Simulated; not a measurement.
# CH3NOSSi (SMILES [H]/N=C1/S[SiH]1O) at B3LYP/6-31G(d) (Cartesian functions)

What is the vertical ionisation energy of CH3NOSSi at B3LYP/6-31G* (Cartesian functions)? 

Program for the calculation: unnamed code.

93 further runs of the same task are left out: 93 set aside as unsound or not needed. Runs told in other sessions of the task aren't counted.

## (1) The molecule

CH3NOSSi has 8 atoms, charge 0, and is taken as a singlet. As SMILES, `[H]/N=C1/S[SiH]1O`. The coordinates come from a PBE0-D4/def2-TZVP relaxation. This is one conformer, not always the lowest.

Bond lengths: N1–C2 1.252 Å, C2–S3 1.831 Å, C2–Si4 1.825 Å, S3–Si4 2.100 Å, Si4–O5 1.628 Å, N1–H6 1.020 Å, Si4–H7 1.472 Å, O5–H8 0.960 Å. Some angles: N1–C2–S3 127.6°, N1–C2–Si4 162.3°, S3–C2–Si4 70.1°, C2–S3–Si4 54.8°, C2–Si4–S3 55.1°, C2–Si4–O5 124.0°, S3–Si4–O5 121.8°, C2–N1–H6 110.6°, C2–Si4–H7 122.3°, S3–Si4–H7 120.6°.

## (2) A single-point energy at B3LYP/6-31G(d) (Cartesian functions)

input.yaml

```yaml
basis:
  gaussian: {orbitals: "6-31G*"}
crystal:
  periodic: [false, false, false]
  atoms:
    - symbol: N
      position_ang: [0.190900, 1.673800, 1.393300]
    - symbol: C
      position_ang: [0.219800, 0.565600, 0.811600]
    - symbol: S
      position_ang: [-0.007900, -1.092800, 1.554500]
    - symbol: Si
      position_ang: [0.323000, -0.715300, -0.484600]
    - symbol: O
      position_ang: [-0.831600, -0.972800, -1.603400]
    - symbol: H
      position_ang: [0.347300, 2.431900, 0.729100]
    - symbol: H
      position_ang: [1.597600, -1.091500, -1.118200]
    - symbol: H
      position_ang: [-1.746800, -0.856000, -1.337900]
output: {orbitals: {seedname: orbitals}}
accuracy: high
hamiltonian: {xc: {name: B3LYP}}
total_charge: 0
```

Started as:

```sh
$ dft run input.yaml --threads 1 --pin off --max-ram 2610MiB --events-out events.jsonl --progress --plain --runs-dir runs
```

The log of the run:

```text
Warning: RAYON_NUM_THREADS=1 ignored (pool sized by the plan → 1); use --threads N
Functional definition: B3LYP
  name "B3LYP"
  parameter a0 = 0.2
  parameter ax = 0.72
  parameter ac = 0.81
  exchange = (1 - a0 - ax)*slater_x + ax*b88_x + a0*exact_x
  correlation = (1 - ac)*vwn_rpa_c + ac*lyp_c
1908 factors; integrals over basis functions are off by at most 3.9e-9 eV
mean field evaluation 1: about -23326.6393 eV, gradient 6.8e1 eV
mean field evaluation 2: about -23304.0479 eV, gradient 1.2e2 eV
mean field evaluation 4: about -23335.4857 eV, gradient 9.3e0 eV
mean field evaluation 8: about -23335.8260 eV, gradient 1.0e0 eV
mean field evaluation 16: about -23335.8285 eV, gradient 2.9e-4 eV
mean field -23335.82854308 eV, -857.5758813653 hartree, gradient 8.1e-8 eV, S^2 0.000000; 0 other end points of the search recorded, 0 dependent functions left out
reference -23335.82858106 eV, -857.5758827614 hartree; 27, 27 occupied and 62, 62 virtual orbitals, 1908 factors
Total energy: -23335.82858106 eV, -857.5758827614 hartree
```

Run time: 9 s. Hardware: 1 thread of Arm Neoverse V2, shared host; peak memory 0.3 GiB.

## (3) The doublet cation, same level

job.yaml

```yaml
crystal:
  periodic: [false, false, false]
  atoms:
    - {symbol: N, position_ang: [0.190900, 1.673800, 1.393300]}
    - {symbol: C, position_ang: [0.219800, 0.565600, 0.811600]}
    - {symbol: S, position_ang: [-0.007900, -1.092800, 1.554500]}
    - {symbol: Si, position_ang: [0.323000, -0.715300, -0.484600]}
    - {symbol: O, position_ang: [-0.831600, -0.972800, -1.603400]}
    - {symbol: H, position_ang: [0.347300, 2.431900, 0.729100]}
    - {symbol: H, position_ang: [1.597600, -1.091500, -1.118200]}
    - {symbol: H, position_ang: [-1.746800, -0.856000, -1.337900]}
basis:
  gaussian:
    orbitals: "6-31G*"
total_charge: 1
output: {orbitals: {seedname: orbitals}}
magnetization:
  spin_polarized: true
  initial_magnetization: 1
hamiltonian:
  xc: {name: B3LYP}
accuracy: high
```

Started as:

```sh
$ dft run job.yaml --threads 1 --pin off --max-ram 2610MiB --events-out events.jsonl --progress --plain --runs-dir runs
```

The log of the run:

```text
Warning: RAYON_NUM_THREADS=1 ignored (pool sized by the plan → 1); use --threads N
[... 7 set-up lines as earlier in the session ...]
1908 factors; integrals over basis functions are off by at most 4.1e-9 eV
mean field evaluation 1: about -23308.5197 eV, gradient 6.6e1 eV
mean field evaluation 2: about -23220.5880 eV, gradient 1.4e2 eV
mean field evaluation 4: about -23323.6489 eV, gradient 2.5e1 eV
mean field evaluation 8: about -23326.6436 eV, gradient 1.2e0 eV
mean field evaluation 16: about -23326.8598 eV, gradient 9.2e-2 eV
mean field evaluation 32: about -23326.8614 eV, gradient 7.1e-5 eV
mean field -23326.86135513 eV, -857.2463432865 hartree, gradient 9.3e-8 eV, S^2 0.756752; 2 other end points of the search recorded, 0 dependent functions left out
reference -23326.86139318 eV, -857.2463446847 hartree; 27, 26 occupied and 62, 63 virtual orbitals, 1908 factors
Total energy: -23326.86139318 eV, -857.2463446847 hartree
```

It took 30 s on 1 thread of Arm Neoverse V2, shared host; peak memory 0.45 GiB.

## (4) Outcome

At B3LYP/6-31G* (Cartesian functions):

| quantity | value |
| --- | --- |
| singlet CH3NOSSi: total energy | -857.57588 Eh |
| singlet CH3NOSSi: HOMO energy | -6.59 eV |
| singlet CH3NOSSi: LUMO energy | -1.05 eV |
| singlet CH3NOSSi: HOMO–LUMO gap | 5.54 eV |
| doublet cation: total energy | -857.24634 Eh |
| doublet cation: HOMO energy (highest over α and β) | -13.34 eV |
| doublet cation: LUMO energy (lowest over α and β) | -11.33 eV |
| doublet cation: ⟨S²⟩ | 0.757 |
| vertical ionisation energy (to the doublet cation) | 8.967 eV |

In words: The vertical ionisation energy comes to 8.97 eV (865 kJ/mol). The negative HOMO energy of the first species, 6.59 eV, lies 2.38 eV below that difference.
